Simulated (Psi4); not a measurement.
# BH3Se (SMILES B[SeH]) at CAM-B3LYP/def2-TZVP

What is the energy change on altering one bond length of BH3Se at CAM-B3LYP/def2-TZVP? 

Program for the calculation: Psi4 1.11.

**1. Starting point**

BH3Se: 5 atoms, total charge 0, spin state singlet. SMILES: `B[SeH]`. The coordinates come from a PBE0-D4/def2-TZVP relaxation.

Bond lengths: B1–Se2 1.899 Å, B1–H3 1.189 Å, B1–H4 1.191 Å, Se2–H5 1.470 Å. Angles: B1–Se2–H5 97.7°, Se2–B1–H3 121.0°, Se2–B1–H4 115.7°, H3–B1–H4 123.2°.

**2. Energy and gradient at CAM-B3LYP/def2-TZVP**

File bh3se.inp:

```
memory 1600 mb

molecule {
  B     -0.114800    -0.638000     0.043400
  Se     1.035300     0.860500    -0.146800
  H     -1.293000    -0.499900     0.125400
  H      0.421600    -1.700900     0.073400
  H      0.000800     1.904800    -0.136900
  symmetry c1
  no_reorient
  no_com
}

set basis def2-TZVP
set puream true
set e_convergence 1e-09
set d_convergence 1e-08
set scf_type pk
set dft_radial_points 99
set dft_spherical_points 590

e, wfn = gradient("cam-b3lyp", return_wfn=True)
oeprop(wfn, "MAYER_INDICES", "LOWDIN_CHARGES", "QUADRUPOLE", title="CAM-B3LYP")
```

Launch:

```console
$ psi4 -n 1 bh3se.inp bh3se.out
```

bh3se.out, shortened:

```text
[...]
  Running in c1 symmetry.
[...]
  Nuclear repulsion =   79.144119382984840
[...]
  Multiplicity = 1
[...]
  Nalpha       = 21
  Nbeta        = 21
[...]
    Number of basis functions: 97
[...]
   @RKS iter   1: -2427.62399777732207   -2.14623e+00   2.12958e-02 DIIS/ADIIS
[...]
   @RKS iter  11: -2428.31898263606126   -1.40972e-11   8.90526e-09 DIIS
[...]
    Orbital Energies [Eh]
    ---------------------
    Doubly Occupied:
       1A   -453.968907     2A    -58.149373     3A    -52.203748
       4A    -52.201985     5A    -52.201855     6A     -7.898673
       7A     -6.848475     8A     -5.844903     9A     -5.839092
      10A     -5.838134    11A     -2.199326    12A     -2.197578
      13A     -2.196240    14A     -2.192001    15A     -2.191690
      16A     -0.807634    17A     -0.573987    18A     -0.479386
      19A     -0.416551    20A     -0.379273    21A     -0.336950
[...]
  @RKS Final Energy: -2428.31898263606126
   => Energetics <=
    Nuclear Repulsion Energy =             79.1441193829848402
    One-Electron Energy =               -3535.4721720883703711
    Two-Electron Energy =                1099.8444646691418711
    DFT Exchange-Correlation Energy =     -71.8353945998172208
    Empirical Dispersion Energy =           0.0000000000000000
    VV10 Nonlocal Energy =                  0.0000000000000000
    Total Energy =                      -2428.3189826360612642
[...]
  -Total Gradient:
     Atom            X                  Y                   Z
    ------   -----------------  -----------------  -----------------
       1        0.000482375104     0.001495769628    -0.000131346062
       2        0.001958983581    -0.000857910550    -0.000096628263
       3       -0.002582632355     0.000547657359     0.000160091575
       4        0.001550792160    -0.002106220021     0.000019735858
       5       -0.001410760506     0.000920510439     0.000048256563
[...]
 Multipole Moments:
 ------------------------------------------------------------------------------------
     Multipole            Electronic (a.u.)      Nuclear  (a.u.)        Total (a.u.)
 ------------------------------------------------------------------------------------
 L = 1.  Multiply by 2.5417464519 to convert [e a0] to [Debye]
 Dipole X            :        -63.9417798           63.7888392           -0.1529406
 Dipole Y            :        -48.4894259           48.7001320            0.2107061
 Dipole Z            :          8.9026372           -8.9049564           -0.0023192
 Magnitude           :                                                    0.2603714
 L = 2.  Multiply by 1.3450342976 to convert [e a0^2] to [Debye ang]
 Quadrupole XX       :       -157.2604020          136.9798277          -20.2805743
 Quadrupole XY       :       -109.9445571          109.2273714           -0.7171856
[...]
```

Run time: 34 s. Hardware: 1 thread of AMD EPYC 7R43 (Zen 3), shared host; peak memory 0.83 GiB.

**3. The distorted shape: a single-point energy at CAM-B3LYP/def2-TZVP**

File input.dat:

```
memory 1600 mb

molecule {
  0 1
  B      1.56428883    -1.41442788    -0.04195570
  Se     3.73766285     1.41732672    -0.40138161
  H     -2.44341588    -0.94467409     0.23697166
  H      2.57793792    -3.42301778     0.01473608
  H      1.78274117     3.39076771    -0.38267332
  units au
  symmetry c1
}

set {
  basis def2-TZVP
  puream true
  e_convergence 1e-09
  d_convergence 1e-08
  scf_type pk
  dft_radial_points 99
  dft_spherical_points 590
}

e_tot, wfn = energy('cam-b3lyp', return_wfn=True)
```

Launch:

```console
$ psi4 input.dat output.dat -n 1
```

output.dat, shortened:

```text
[...]
  Running in c1 symmetry.
[...]
  Nuclear repulsion =   76.528458415024929
[...]
  Multiplicity = 1
[...]
  Nalpha       = 21
  Nbeta        = 21
[...]
    Number of basis functions: 97
[...]
   @RKS iter   1: -2427.48864380138866   -2.16251e+00   2.13918e-02 ADIIS/DIIS
[...]
   @RKS iter  11: -2428.19880528963631   -3.86535e-11   8.82489e-09 DIIS
[...]
    Orbital Energies [Eh]
    ---------------------
    Doubly Occupied:
       1A   -453.987960     2A    -58.168262     3A    -52.222510
       4A    -52.221109     5A    -52.220684     6A     -7.917492
       7A     -6.916516     8A     -5.863318     9A     -5.858531
      10A     -5.856701    11A     -2.217870    12A     -2.216636
      13A     -2.214528    14A     -2.210974    15A     -2.210776
      16A     -0.824420    17A     -0.575463    18A     -0.461030
      19A     -0.425704    20A     -0.352619    21A     -0.321042
[...]
  @RKS Final Energy: -2428.19880528963631
   => Energetics <=
    Nuclear Repulsion Energy =             76.5284584150249287
    One-Electron Energy =               -3529.4822507898757067
    Two-Electron Energy =                1096.4690989641198939
    DFT Exchange-Correlation Energy =     -71.7141118789055838
    Empirical Dispersion Energy =           0.0000000000000000
    VV10 Nonlocal Energy =                  0.0000000000000000
    Total Energy =                      -2428.1988052896363115
[...]
 Multipole Moments:
 ------------------------------------------------------------------------------------
     Multipole            Electronic (a.u.)      Nuclear  (a.u.)        Total (a.u.)
 ------------------------------------------------------------------------------------
 L = 1.  Multiply by 2.5417464519 to convert [e a0] to [Debye]
 Dipole X            :          5.7968158           -5.2777193            0.5190965
 Dipole Y            :          3.4256955           -3.0947430            0.3309526
 Dipole Z            :         -0.6803276            0.6178017           -0.0625259
 Magnitude           :                                                    0.6187893
[...]
```

Wall time 17 s (1 thread of AMD EPYC 7R43 (Zen 3), shared host); peak memory 0.84 GiB.

**4. Outcome**

Level: CAM-B3LYP/def2-TZVP.

| quantity | value |
| --- | --- |
| first shape: total energy | -2428.31898 Eh |
| first shape: dipole moment | 0.66 D |
| first shape: HOMO energy | -9.17 eV |
| first shape: LUMO energy | -0.38 eV |
| first shape: HOMO–LUMO gap | 8.79 eV |
| first shape: largest force on an atom | 0.136 eV/Å |
| distorted shape: total energy | -2428.19881 Eh |
| distorted shape: dipole moment | 1.57 D |
| distorted shape: HOMO energy | -8.74 eV |
| distorted shape: LUMO energy | -0.74 eV |
| distorted shape: HOMO–LUMO gap | 7.99 eV |
| energy change with the B1–H3 bond stretched from 1.189 to 2.140 Å | 3.270 eV |

With the B1–H3 bond stretched from 1.189 to 2.140 Å the energy rises by 3.27 eV (316 kJ/mol). The first shape isn't relaxed at this level, so the change isn't measured from a minimum.
